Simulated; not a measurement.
# Ca2Re: one candidate of a structure search, part 2 of 2

The task: take a trial cell of Ca2Re to zero force and stress.

DFT PBE, scalar-relativistic, plane waves, PAW.

### Step 5. Full relaxation

The end of the coarse run is made exact in the group found at a tolerance of 0.06 Å and reduced to its primitive cell.

Input file input.yaml:

```yaml
crystal:
  lattice:
    - [0.0, 3.5375025563, 3.5375025563]
    - [3.5375025563, 0.0, 3.5375025563]
    - [3.5375025563, 3.5375025563, 0.0]
  atoms:
    - { symbol: Ca, position: [0.25, 0.25, 0.25] }
    - { symbol: Ca, position: [0.75, 0.75, 0.75] }
    - { symbol: Re, position: [0.0, 0.0, 0.0], spin: 1.79 }
basis:
  ecutwfc: 420
kpoints:
  mp_grid: { grid: [12, 12, 12] }
hamiltonian:
  xc: pbe
scf:
  occupations: { method: gaussian, width: 0.1 }
output:
  forces: true
  stress: true
  eigenvalues: true
  populations: true
magnetization:
  spin_polarized: true
relax:
  adjacent_minimum: "off"
  f_tol: 0.01
  max_steps: 80
  cell: { stress_tol: 0.05 }
```

The run is started by

```bash
$ dft run input.yaml --threads 1 --pin off --max-ram 2048MiB --backend cpu --events-out ev --progress --plain --runs-dir out
```

Log:

```text
Warning: RAYON_NUM_THREADS=1 ignored (pool sized by the plan → 1); use --threads N
Engine: dft, x86_64-unknown-linux-gnu
Pseudopotentials: kind: paw
Pseudopotential: Ca, paw, valence charge 10, recommended cutoff 420 eV (normal), Ca.paw
Pseudopotential: Re, paw, valence charge 15, recommended cutoff 420 eV (normal), Re.paw
Functional definition: PBE
  parameter kappa = 0.804
  parameter beta = 0.06672455060314922
  exchange = pbe_x(kappa = kappa, mu = beta*pi^2/3)
  correlation = pbe_c(beta = beta)
Crystal: 3 atoms, lattice volume = 88.536 Å³
Basis set: ecut = 420 eV, 1759 PW (Γ), exchange–correlation on 72×72×72 points (8 copies of the dense FFT grid, shifted against one another)
Bands: 23, of which v1, the nominal top of the filled ones, is band 18 counted from 1 (17 counted from 0)
Symmetry: 48 space group operations
Space group: Fm-3m (ITA 225), of the structure as read, at distance tolerance 4.5e-5 Å
Magnetic group: BNS 225.116 (UNI 1618), of the structure as read, at distance tolerance 4.5e-5 Å
k-points: 72 of 1728
Non-local potential: Ca, projectors of the file, l = 0: 3, l = 1: 2, l = 2: 2
Non-local potential: Re, projectors of the file, l = 0: 3, l = 1: 2, l = 2: 2, l = 3: 1
PAW form: soft (Blöchl's): semilocal exchange-correlation on the pseudo side does not see the compensation charge
PAW one-centre angular grid: Ca, 110 points (default); XC on 64 Gauss nodes
PAW one-centre angular grid: Re, 590 points (default); XC on 64 Gauss nodes
Initial density: superposition of atomic densities (chi_scale 0.1, normalization cell, long waves kept (reshape's long-wave potential 0.00 eV rms))
Starting moments: Σ|m| = 1.79 μB on 1 of 3 sites
Initial wavefunctions: pseudopotential atomic-orbital guess
Functional: x = pbe(κ = 0.804, μ = 0.2195149727645171), c = pbe(β = 0.06672455060314922)
SCF iter   1: F=—  HF=-14498.639831 eV  |F-HF|=—  |Δ(HF+E_count)|=         —  Δρ=2.02e-2 (↑2.02e-2 ↓1.78e-2)  dr2=2.28e0  dr2_m=9.48e-3  M=1.942 μB ∫|m|=2.020 μB  β_m=0.30  ethr=3.10e-3  ⟨swp⟩=7.0  Hψ=16241  notcnv=0
Mixer restart at iter 1: flushing history
preconditioner: auto → Kerker (q_TF=auto, 2.337 Å⁻¹)  [metal: Δε(μ)=0.001 eV  Ē_g=2.840 eV  σ=0.100 eV  W_gap=0.01  n_scr=14 (ndim 8)  ℏωp=13.1 eV  f_vac=0.000  D(μ)=5.92/eV (n_scr^D=58)]
spin=Collinear: Kerker preconditioning applied to the charge; magnetization (m = ρ↑ − ρ↓) channel mixes plain (no charge-response kernel on spin).
SCF iter   2: F=—  HF=-14498.085882 eV  |F-HF|=—  |Δ(HF+E_count)|=   5.54e-1  Δρ=1.11e-2 (↑1.11e-2 ↓1.02e-2)  dr2=6.83e-1  dr2_m=5.31e-3  M=1.958 μB ∫|m|=2.043 μB  β_m=0.47  ethr=3.10e-3  ⟨swp⟩=2.0  Hψ=5150  notcnv=0  defer=48
SCF iter   3: F=—  HF=-14497.936750 eV  |F-HF|=—  |Δ(HF+E_count)|=   1.49e-1  Δρ=5.18e-3 (↑5.18e-3 ↓3.64e-3)  dr2=1.68e-1  dr2_m=1.36e-3  M=1.929 μB ∫|m|=2.068 μB  β_m=0.73  ethr=1.95e-3  ⟨swp⟩=3.1  Hψ=5427  notcnv=0  defer=48
SCF iter   4: F=—  HF=-14498.046135 eV  |F-HF|=—  |Δ(HF+E_count)|=         —  Δρ=4.50e-3 (↑4.50e-3 ↓2.17e-3)  dr2=4.37e-2  dr2_m=2.35e-3  M=1.712 μB ∫|m|=2.010 μB  β_m=0.73  ethr=4.81e-4  ⟨swp⟩=2.8  Hψ=7397  notcnv=0  defer=51
Mixer restart at iter 4: flushing history
SCF iter   5: F=—  HF=-14498.086888 eV  |F-HF|=—  |Δ(HF+E_count)|=   4.08e-2  Δρ=1.41e-3 (↑8.93e-4 ↓1.41e-3)  dr2=5.29e-3  dr2_m=3.00e-4  M=1.778 μB ∫|m|=2.058 μB  β_m=0.82  ethr=1.25e-4  ⟨swp⟩=2.1  Hψ=6569  notcnv=0  defer=50
SCF iter   6: F=—  HF=-14498.089557 eV  |F-HF|=—  |Δ(HF+E_count)|=   2.67e-3  Δρ=9.23e-4 (↑6.01e-4 ↓9.23e-4)  dr2=1.07e-3  dr2_m=3.23e-4  M=1.821 μB ∫|m|=2.096 μB  β_m=0.91  ethr=1.51e-5  ⟨swp⟩=2.0  Hψ=4128  notcnv=0  defer=50
SCF iter   7: F=—  HF=-14498.090075 eV  |F-HF|=—  |Δ(HF+E_count)|=   5.18e-4  Δρ=3.56e-4 (↑1.39e-4 ↓3.56e-4)  dr2=1.08e-4  dr2_m=3.03e-5  M=1.859 μB ∫|m|=2.133 μB  β_m=0.96  ethr=3.07e-6  ⟨swp⟩=2.0  Hψ=4165  notcnv=0  defer=50
SCF iter   8: F=—  HF=-14498.090224 eV  |F-HF|=—  |Δ(HF+E_count)|=   1.50e-4  Δρ=1.31e-4 (↑5.29e-5 ↓1.31e-4)  dr2=1.26e-5  dr2_m=4.23e-6  M=1.876 μB ∫|m|=2.151 μB  β_m=0.98  ethr=3.09e-7  ⟨swp⟩=2.0  Hψ=5966  notcnv=0  defer=50
SCF iter   9: F=—  HF=-14498.090235 eV  |F-HF|=—  |Δ(HF+E_count)|=   1.05e-5  Δρ=4.47e-5 (↑1.37e-5 ↓4.47e-5)  dr2=3.88e-6  dr2_m=3.67e-7  M=1.878 μB ∫|m|=2.154 μB  β_m=0.99  ethr=3.61e-8  ⟨swp⟩=2.0  Hψ=5721  notcnv=0  defer=50
SCF iter  10: F=—  HF=-14498.090235 eV  |F-HF|=—  |Δ(HF+E_count)|=   1.93e-7  Δρ=1.03e-5 (↑1.03e-5 ↓6.90e-6)  dr2=4.58e-7  dr2_m=1.53e-8  M=1.879 μB ∫|m|=2.155 μB  β_m=0.99  ethr=1.11e-8  ⟨swp⟩=2.0  Hψ=5606  notcnv=0  defer=50
SCF iter  11: F=—  HF=-14498.090235 eV  |F-HF|=—  |Δ(HF+E_count)|=   3.00e-7  Δρ=3.46e-6 (↑2.79e-6 ↓3.46e-6)  dr2=7.72e-8  dr2_m=5.07e-10  M=1.879 μB ∫|m|=2.155 μB  β_m=1.00  ethr=1.31e-9  ⟨swp⟩=2.0  Hψ=4202  notcnv=0  defer=50
SCF iter  12: F=—  HF=-14498.090235 eV  |F-HF|=—  |Δ(HF+E_count)|=   1.03e-8  Δρ=4.06e-6 (↑1.60e-6 ↓4.06e-6)  dr2=4.31e-8  dr2_m=2.69e-9  M=1.879 μB ∫|m|=2.155 μB  β_m=1.00  ethr=2.21e-10  ⟨swp⟩=4.3  Hψ=12481  notcnv=0
SCF iter  13: F=-14498.090235 eV  HF=-14498.090235 eV  |F-HF|=9.31e-9  |Δ(HF+E_count)|=  5.28e-11  Δρ=1.90e-6 (↑7.14e-7 ↓1.90e-6)  dr2=1.14e-8  dr2_m=5.81e-10  M=1.879 μB ∫|m|=2.155 μB  ethr=1.23e-10  ⟨swp⟩=3.0  Hψ=8682  notcnv=0
SCF 1 converged in 13 iterations: F = -14498.090235 eV  dr2 = 1.14e-8
relax step   1: F+E_penalty+E_count = -14498.09023505 eV  Δ(F+E_penalty+E_count) = +0.000e0 eV  max|allowed force component| = 5.782e-19 eV/Å  Δτ_max = 0.0000 Å  P = +0.964 GPa  Ω = 88.536 Å³  (13 SCF iters, dr2 threshold 1.00e-7 eV, accepted)
Crystal: 3 atoms, lattice volume = 90.892 Å³
Basis set: ecut = 420 eV, 1807 PW (Γ), exchange–correlation on 72×72×72 points (8 copies of the dense FFT grid, shifted against one another)
Initial density: handed on by an earlier stage of this run
Starting moments: Σ|m| = 1.79 μB on 1 of 3 sites; this step starts from the density that it was given
Initial wavefunctions: those handed on with the density
iter 1 solved again at ethr=3.97e-6 eV; its pass at ethr=3.10e-3 eV (dr2=1.39e-3 eV) is discarded
SCF iter   1: F=—  HF=-14498.097672 eV  |F-HF|=—  |Δ(HF+E_count)|=         —  Δρ=1.61e-3 (↑1.61e-3 ↓1.04e-3)  dr2=1.39e-3  dr2_m=1.36e-3  M=1.950 μB ∫|m|=2.223 μB  β_m=0.65  ethr=3.97e-6  ⟨swp⟩=1.0  Hψ=18233  notcnv=0
preconditioner: auto → none  [metal: Δε(μ)=0.004 eV  Ē_g=3.132 eV  σ=0.100 eV  W_gap=0.02  n_scr=8 (ndim 8)  ℏωp=12.9 eV  f_vac=0.000  D(μ)=5.93/eV (n_scr^D=58)]
SCF iter   2: F=—  HF=-14498.095803 eV  |F-HF|=—  |Δ(HF+E_count)|=   1.87e-3  Δρ=7.12e-4 (↑2.96e-4 ↓7.12e-4)  dr2=1.09e-3  dr2_m=1.26e-4  M=1.945 μB ∫|m|=2.220 μB  β_m=0.43  ethr=3.97e-6  ⟨swp⟩=2.0  Hψ=5743  notcnv=0
SCF iter   3: F=—  HF=-14498.097428 eV  |F-HF|=—  |Δ(HF+E_count)|=   1.62e-3  Δρ=6.29e-4 (↑5.85e-4 ↓6.29e-4)  dr2=6.61e-5  dr2_m=2.99e-4  M=1.968 μB ∫|m|=2.236 μB  β_m=0.64  ethr=3.11e-6  ⟨swp⟩=2.0  Hψ=4247  notcnv=0
SCF iter   4: F=—  HF=-14498.098333 eV  |F-HF|=—  |Δ(HF+E_count)|=   9.04e-4  Δρ=3.27e-4 (↑2.80e-4 ↓3.27e-4)  dr2=1.75e-5  dr2_m=7.54e-5  M=2.010 μB ∫|m|=2.268 μB  β_m=0.81  ethr=1.89e-7  ⟨swp⟩=2.5  Hψ=6229  notcnv=0
SCF iter   5: F=—  HF=-14498.098492 eV  |F-HF|=—  |Δ(HF+E_count)|=   1.59e-4  Δρ=1.24e-4 (↑1.22e-4 ↓1.24e-4)  dr2=1.34e-5  dr2_m=9.37e-6  M=2.045 μB ∫|m|=2.295 μB  β_m=0.83  ethr=5.01e-8  ⟨swp⟩=2.9  Hψ=6484  notcnv=0
SCF iter   6: F=—  HF=-14498.098502 eV  |F-HF|=—  |Δ(HF+E_count)|=   1.03e-5  Δρ=7.65e-5 (↑2.66e-5 ↓7.65e-5)  dr2=2.23e-6  dr2_m=1.75e-6  M=2.049 μB ∫|m|=2.299 μB  β_m=0.92  ethr=3.84e-8  ⟨swp⟩=2.1  Hψ=5583  notcnv=0
SCF iter   7: F=—  HF=-14498.098506 eV  |F-HF|=—  |Δ(HF+E_count)|=   4.38e-6  Δρ=2.10e-5 (↑4.69e-6 ↓2.10e-5)  dr2=2.51e-7  dr2_m=1.23e-7  M=2.048 μB ∫|m|=2.299 μB  β_m=0.96  ethr=6.36e-9  ⟨swp⟩=2.0  Hψ=5969  notcnv=0
SCF iter   8: F=-14498.098507 eV  HF=-14498.098507 eV  |F-HF|=6.70e-8  |Δ(HF+E_count)|=   8.31e-7  Δρ=4.76e-6 (↑2.26e-6 ↓4.76e-6)  dr2=8.27e-8  dr2_m=4.43e-9  M=2.050 μB ∫|m|=2.300 μB  ethr=7.16e-10  ⟨swp⟩=2.9  Hψ=11764  notcnv=0
SCF 2 converged in 8 iterations: F = -14498.098507 eV  dr2 = 8.27e-8
relax step   2: F+E_penalty+E_count = -14498.09850708 eV  Δ(F+E_penalty+E_count) = -8.272e-3 eV  max|allowed force component| = 1.832e-17 eV/Å  Δτ_max = 0.0000 Å  P = +0.220 GPa  Ω = 90.892 Å³  energy of the carried Pulay correction = -3.531e-4 eV  (8 SCF iters, dr2 threshold 3.00e-7 eV, accepted)
Crystal: 3 atoms, lattice volume = 91.612 Å³
iter 1 solved again at ethr=3.98e-7 eV; its pass at ethr=3.10e-3 eV (dr2=1.39e-4 eV) is discarded
SCF iter   1: F=—  HF=-14498.098848 eV  |F-HF|=—  |Δ(HF+E_count)|=         —  Δρ=4.78e-4 (↑4.78e-4 ↓3.08e-4)  dr2=1.23e-4  dr2_m=1.21e-4  M=2.072 μB ∫|m|=2.321 μB  β_m=0.65  ethr=3.98e-7  ⟨swp⟩=2.0  Hψ=18211  notcnv=0
preconditioner: auto → none  [metal: Δε(μ)=0.008 eV  Ē_g=3.130 eV  σ=0.100 eV  W_gap=0.05  n_scr=8 (ndim 8)  ℏωp=12.9 eV  f_vac=0.000  D(μ)=5.55/eV (n_scr^D=58)]
SCF iter   2: F=—  HF=-14498.098683 eV  |F-HF|=—  |Δ(HF+E_count)|=   1.65e-4  Δρ=2.03e-4 (↑8.57e-5 ↓2.03e-4)  dr2=9.07e-5  dr2_m=1.01e-5  M=2.069 μB ∫|m|=2.319 μB  β_m=0.43  ethr=3.51e-7  ⟨swp⟩=2.0  Hψ=5743  notcnv=0
SCF iter   3: F=—  HF=-14498.098817 eV  |F-HF|=—  |Δ(HF+E_count)|=   1.33e-4  Δρ=1.75e-4 (↑1.62e-4 ↓1.75e-4)  dr2=5.21e-6  dr2_m=2.32e-5  M=2.075 μB ∫|m|=2.324 μB  β_m=0.72  ethr=2.59e-7  ⟨swp⟩=2.0  Hψ=4264  notcnv=0
SCF iter   4: F=—  HF=-14498.098888 eV  |F-HF|=—  |Δ(HF+E_count)|=   7.10e-5  Δρ=8.05e-5 (↑6.56e-5 ↓8.05e-5)  dr2=1.40e-6  dr2_m=4.37e-6  M=2.087 μB ∫|m|=2.333 μB  β_m=0.83  ethr=1.49e-8  ⟨swp⟩=2.5  Hψ=6249  notcnv=0
SCF iter   5: F=—  HF=-14498.098897 eV  |F-HF|=—  |Δ(HF+E_count)|=   9.24e-6  Δρ=3.37e-5 (↑3.37e-5 ↓3.09e-5)  dr2=8.85e-7  dr2_m=6.73e-7  M=2.094 μB ∫|m|=2.338 μB  β_m=0.84  ethr=3.99e-9  ⟨swp⟩=2.7  Hψ=6349  notcnv=0
SCF iter   6: F=—  HF=-14498.098897 eV  |F-HF|=—  |Δ(HF+E_count)|=   4.86e-7  Δρ=1.84e-5 (↑7.43e-6 ↓1.84e-5)  dr2=1.59e-7  dr2_m=1.06e-7  M=2.095 μB ∫|m|=2.339 μB  β_m=0.92  ethr=2.53e-9  ⟨swp⟩=2.0  Hψ=5451  notcnv=0
SCF iter   7: F=—  HF=-14498.098898 eV  |F-HF|=—  |Δ(HF+E_count)|=   3.09e-7  Δρ=5.81e-6 (↑1.13e-6 ↓5.81e-6)  dr2=1.88e-8  dr2_m=9.47e-9  M=2.095 μB ∫|m|=2.339 μB  β_m=0.96  ethr=4.53e-10  ⟨swp⟩=2.1  Hψ=5982  notcnv=0
SCF iter   8: F=-14498.098898 eV  HF=-14498.098898 eV  |F-HF|=3.88e-9  |Δ(HF+E_count)|=   6.50e-8  Δρ=1.21e-6 (↑5.38e-7 ↓1.21e-6)  dr2=4.81e-9  dr2_m=3.20e-10  M=2.095 μB ∫|m|=2.340 μB  ethr=5.37e-11  ⟨swp⟩=2.0  Hψ=10700  notcnv=0
SCF 3 converged in 8 iterations: F = -14498.098898 eV  dr2 = 4.81e-9
relax step   3: F+E_penalty+E_count = -14498.09889768 eV  Δ(F+E_penalty+E_count) = -3.906e-4 eV  max|allowed force component| = 1.455e-17 eV/Å  Δτ_max = 0.0000 Å  P = +0.002 GPa  Ω = 91.612 Å³  energy of the carried Pulay correction = -4.592e-4 eV  (8 SCF iters, dr2 threshold 1.21e-7 eV, accepted)
Initial wavefunctions: pseudopotential atomic-orbital guess (no wavefunctions were taken with the density)
iter 1 solved again at ethr=4.97e-7 eV; its pass at ethr=3.10e-3 eV (dr2=1.74e-4 eV) is discarded
SCF iter   1: F=—  HF=-14498.099355 eV  |F-HF|=—  |Δ(HF+E_count)|=         —  Δρ=3.17e-5 (↑3.17e-5 ↓3.10e-5)  dr2=4.49e-7  dr2_m=7.58e-9  M=2.095 μB ∫|m|=2.340 μB  β_m=0.65  ethr=4.97e-7  ⟨swp⟩=3.0  Hψ=24005  notcnv=0
preconditioner: auto → none  [metal: Δε(μ)=0.013 eV  Ē_g=3.133 eV  σ=0.100 eV  W_gap=0.08  n_scr=8 (ndim 8)  ℏωp=12.9 eV  f_vac=0.000  D(μ)=5.46/eV (n_scr^D=58)]
SCF iter   2: F=—  HF=-14498.099359 eV  |F-HF|=—  |Δ(HF+E_count)|=   4.21e-6  Δρ=1.10e-5 (↑1.10e-5 ↓1.00e-5)  dr2=6.99e-8  dr2_m=3.09e-9  M=2.095 μB ∫|m|=2.340 μB  β_m=0.56  ethr=1.28e-9  ⟨swp⟩=2.0  Hψ=5863  notcnv=0
SCF iter   3: F=—  HF=-14498.099360 eV  |F-HF|=—  |Δ(HF+E_count)|=   6.23e-7  Δρ=4.18e-6 (↑4.18e-6 ↓3.55e-6)  dr2=1.40e-8  dr2_m=1.96e-9  M=2.095 μB ∫|m|=2.340 μB  β_m=0.52  ethr=2.00e-10  ⟨swp⟩=2.0  Hψ=4223  notcnv=0
SCF iter   4: F=—  HF=-14498.099360 eV  |F-HF|=—  |Δ(HF+E_count)|=   1.02e-7  Δρ=9.11e-7 (↑9.11e-7 ↓8.08e-7)  dr2=7.64e-10  dr2_m=1.06e-10  M=2.095 μB ∫|m|=2.340 μB  β_m=0.66  ethr=4.01e-11  ⟨swp⟩=2.0  Hψ=5947  notcnv=0
SCF iter   5: F=—  HF=-14498.099360 eV  |F-HF|=—  |Δ(HF+E_count)|=   1.48e-8  Δρ=6.50e-7 (↑3.51e-7 ↓6.50e-7)  dr2=2.88e-10  dr2_m=1.58e-10  M=2.095 μB ∫|m|=2.340 μB  β_m=0.83  ethr=2.18e-12  ⟨swp⟩=2.5  Hψ=5204  notcnv=0
SCF iter   6: F=—  HF=-14498.099360 eV  |F-HF|=—  |Δ(HF+E_count)|=   2.71e-9  Δρ=6.40e-7 (↑4.41e-7 ↓6.40e-7)  dr2=8.99e-11  dr2_m=2.32e-10  M=2.095 μB ∫|m|=2.340 μB  β_m=0.92  ethr=1.00e-12  ⟨swp⟩=2.6  Hψ=6053  notcnv=0
SCF iter   7: F=—  HF=-14498.099360 eV  |F-HF|=—  |Δ(HF+E_count)|=   1.05e-9  Δρ=1.14e-7 (↑6.56e-8 ↓1.14e-7)  dr2=6.41e-12  dr2_m=3.61e-12  M=2.096 μB ∫|m|=2.340 μB  β_m=0.96  ethr=1.00e-12  ⟨swp⟩=2.4  Hψ=6103  notcnv=0
SCF iter   8: F=—  HF=-14498.099360 eV  |F-HF|=—  |Δ(HF+E_count)|=  1.09e-11  Δρ=5.39e-8 (↑2.18e-8 ↓5.39e-8)  dr2=5.22e-12  dr2_m=5.57e-13  M=2.096 μB ∫|m|=2.340 μB  β_m=0.98  ethr=1.00e-12  ⟨swp⟩=1.0  Hψ=3312  notcnv=0
SCF iter   9: F=-14498.099360 eV  HF=-14498.099360 eV  |F-HF|=0.00e0  |Δ(HF+E_count)|=  1.46e-11  Δρ=1.87e-8 (↑5.36e-9 ↓1.87e-8)  dr2=1.27e-13  dr2_m=1.06e-13  M=2.096 μB ∫|m|=2.340 μB  ethr=1.00e-12  ⟨swp⟩=4.0  Hψ=13360  notcnv=0
SCF 4 converged in 9 iterations: F = -14498.099360 eV  dr2 = 1.27e-13
relax step   4: F+E_penalty+E_count = -14498.09935996 eV  Δ(F+E_penalty+E_count) = -4.623e-4 eV  max|allowed force component| = 1.354e-17 eV/Å  Δτ_max = 0.0000 Å  P = +0.002 GPa  Ω = 91.612 Å³  stress off target by 1.93e-3 GPa  SCF on the basis re-selected at this cell (its energy is not comparable with the rows above)  (9 SCF iters)
basis re-selected at this cell: Δ(F+E_penalty+E_count) = -4.623e-4 eV, ΔP = -0.000 GPa vs the last step (what re-selecting the basis moved, of the pressure what is left beyond the Pulay correction that the steps carried, after the strain that the cell walked since its last selection, with what the two solves' SCF thresholds leave and, on support functions, any second-order correction that the steps lacked; it is no measure of the basis error at this ecutwfc). This SCF's stress stands 1.93e-3 GPa from its target on what of the cell is left free (relax.cell.stress_tol is 5.00e-2 GPa) and its largest allowed force component is 1.35e-17 eV/Å (relax.f_tol is 1.00e-2 eV/Å): within both
SCF converged after 9 iterations
Magnetization: 2.0956 μB (18.5478 up, 16.4522 down)
Absolute magnetization: 2.3487 μB (∫|ρ↑−ρ↓|, with the PAW one-centre terms)
Spin contamination: 0.0916 ħ² per cell (⟨S²⟩ above its minimum at these occupations)
Per-site moments (μB) at R_I (Å): [(0.011873420913437665, 1.2781918554301803), (0.011873420913437918, 1.2781918554301803), (1.8095639703198683, 1.2781918554301803)]
Free energy (F): -14498.099360 eV
Harris-Foulkes:  -14498.099360 eV  (|F-HF|=0.00e0)
Internal energy: -14498.072069 eV  (E = F + TS)
E sigma→0 (E₀):  -14498.085714 eV
Entropy (-TS):   -0.027291 eV (-9.097 meV/atom)
Fermi energy:    7.591675 eV
--- Per-component energies (eV) ---
  E_band       = -568.597704
  E_kinetic    = 1093.061607
  E_local      = -3189.892038  (includes V_loc(G=0)·N_el)
  E_nonlocal   = 184.393025
  E_hartree    = 1129.422584
  E_xc         = -673.460312
  E_vxc        = -640.100293  (∫ρ·V_xc dr)
  E_paw        = -10377.715069  (= ΣΔE_a)
  E_vpaw       = -274.905095  (= ΣTr[D̂ρ^β])
  E_aug_tail   = -0.000091  (compensation charges beyond the density's cutoff)
  E_ewald      = -2663.881774
  E_smearing   = -0.027291  (= −TS)
  E_closure    = 0.000000  (closes the sum)
  Σ components = -14498.099360   (vs F -14498.099360, Δ=0.00e0)
--- Forces (eV/Å), atoms counted from 1 ---
  atom   1  Ca    -0.00000000    -0.00000000    -0.00000000
  atom   2  Ca     0.00000000     0.00000000     0.00000000
  atom   3  Re    -0.00000000     0.00000000    -0.00000000
  max |Σ_I F_I| component: 2.31e-18 eV/Å
--- Stress (GPa, compression-positive) ---
        0.001933       0.000000       0.000000
        0.000000       0.001933       0.000000
        0.000000       0.000000       0.001933
  P = ⅓ Tr σ = 0.0019 GPa (0.019 kbar)
--- Band table (eV; the first three rows and the last of 144) ---
  k-point 0 ↑: bands = ["-71.5292", "-33.5875", "-33.5875", "-33.5875", "-32.8481", "-32.8022", "-13.9507", "-13.9507", "-13.9507", "-13.7970", "-13.7970", "-13.7970", "2.8722", "6.4076", "6.4076", "6.5342", "6.5342", "6.5342", "8.7353", "8.7353", "8.7353", "11.2384", "11.2384"]
  k-point 1 ↑: bands = ["-71.5292", "-33.5882", "-33.5875", "-33.5875", "-32.8466", "-32.8030", "-13.9482", "-13.9482", "-13.9480", "-13.8010", "-13.7997", "-13.7997", "2.9412", "6.4183", "6.4183", "6.5165", "6.5347", "6.5347", "8.5986", "8.7733", "8.7733", "11.2313", "11.2313"]
  k-point 2 ↑: bands = ["-71.5292", "-33.5900", "-33.5875", "-33.5875", "-32.8425", "-32.8050", "-13.9407", "-13.9407", "-13.9404", "-13.8122", "-13.8076", "-13.8076", "3.1420", "6.4412", "6.4412", "6.4713", "6.5438", "6.5438", "8.2444", "8.8792", "8.8792", "11.2177", "11.2177"]
  k-point 71 ↓: bands = ["-70.7469", "-32.8390", "-32.8390", "-32.5518", "-32.5345", "-32.5345", "-13.9901", "-13.9796", "-13.8762", "-13.8762", "-13.7762", "-13.7727", "5.7281", "6.6588", "6.7816", "6.7816", "7.8177", "7.8403", "8.5728", "8.5728", "9.7905", "10.7600", "10.7600"]
--- Relaxed structure (3 steps of the walk, 3 accepted, 1 SCFs on fresh bases) ---
  F+E_penalty+E_count = -14498.09935996 eV   max|allowed force component| = 1.354e-17 eV/Å   (the final SCF, on the basis selected at the relaxed cell)
  cell:  # Å, volume = 91.6124 Å³
    - [-1.706949631020023e-33, 3.578009269375039, 3.578009269375039]
    - [3.578009269375039, -8.025210951810555e-34, 3.578009269375039]
    - [3.578009269375039, 3.578009269375039, -3.4393761222045233e-34]
  atoms:
    - { symbol: Ca, position: [0.25, 0.25, 0.25] }
    - { symbol: Ca, position: [0.75, 0.75, 0.75] }
    - { symbol: Re, position: [-2.581590032420091e-35, 1.2110033703724248e-35, 1.3315701507520277e-35] }
--- Löwdin populations: 3 sites ---
  site symbol       q [e]    m [muB]
     0     Ca      8.9112    -0.0369
     1     Ca      8.9112    -0.0369
     2     Re     16.2534     2.2311
  spilling = 0.026408 (of n_electrons = 35.000000)
```

It took 28 s on 1 thread of AMD EPYC 9R45 (Zen 5), shared host; peak memory 0.58 GiB.

The steps of the relaxation:

| step | E - E(step 1) (eV/cell) | largest force component (eV/Å) | pressure (GPa) | volume (Å³) |
| --- | --- | --- | --- | --- |
| 1 | 0.0000 | 0.0000 | 0.96 | 88.54 |
| 2 | -0.0083 | 0.0000 | 0.22 | 90.89 |
| 3 | -0.0087 | 0.0000 | 0.00 | 91.61 |
| 4 | -0.0091 | 0.0000 | 0.00 | 91.61 |

Step 1 is the start. Step 4 repeats the geometry before it on a plane-wave basis chosen anew for that cell, so its energy need not be comparable with the rows above.

Lengths and angles in the start's conventional setting:

|  | before | after | change |
| --- | --- | --- | --- |
| a (Å) | 7.075 | 7.156 | +1.1 % |
| b (Å) | 7.075 | 7.156 | +1.1 % |
| c (Å) | 7.075 | 7.156 | +1.1 % |
| volume (Å³/atom) | 29.51 | 30.54 | +3.5 % |
| shortest distance (Å) | 3.064 | 3.099 | +1.1 % |
| space group (0.01 Å) | Fm-3m | Fm-3m | same |

Forces and stress were held to the start's 48 operations: a distortion of lower symmetry was not tested.

By site:

| atom | moment in the atom's sphere (μB) | Löwdin electrons |
| --- | --- | --- |
| Ca1 | 0.01 | 8.91 |
| Ca2 | 0.01 | 8.91 |
| Re3 | 1.81 | 16.25 |

The Löwdin counts miss 0.92 of the 35 electrons, which the atomic orbitals do not span, so they are no charges.

### Step 6. Results

The summary covers parts 1 to 2. Changes of volume or cell count from the first structure of part 1.

| quantity | value |
| --- | --- |
| symmetry at the end (tolerance 0.05 Å) | space group Fm-3m (No. 225) |
| conventional cell | a = 7.156 Å, b = 7.156 Å, c = 7.156 Å, α = 90.00°, β = 90.00°, γ = 90.00° |
| volume | 30.54 Å³/atom |
| energy over the elements | +1.24 eV/atom |
| gap on the mesh | none (metal) |
| total moment | 2.10 μB/cell |

The space group Fm-3m (No. 225) is kept, and the volume per atom grows by 29.2 % from the first guess. The formation energy is positive, so the separate elements lie lower. No finished test with a distortion of lower symmetry is shown, so the end may be a saddle point. Spin-orbit coupling is left out for Re. Other magnetic orders were not searched.
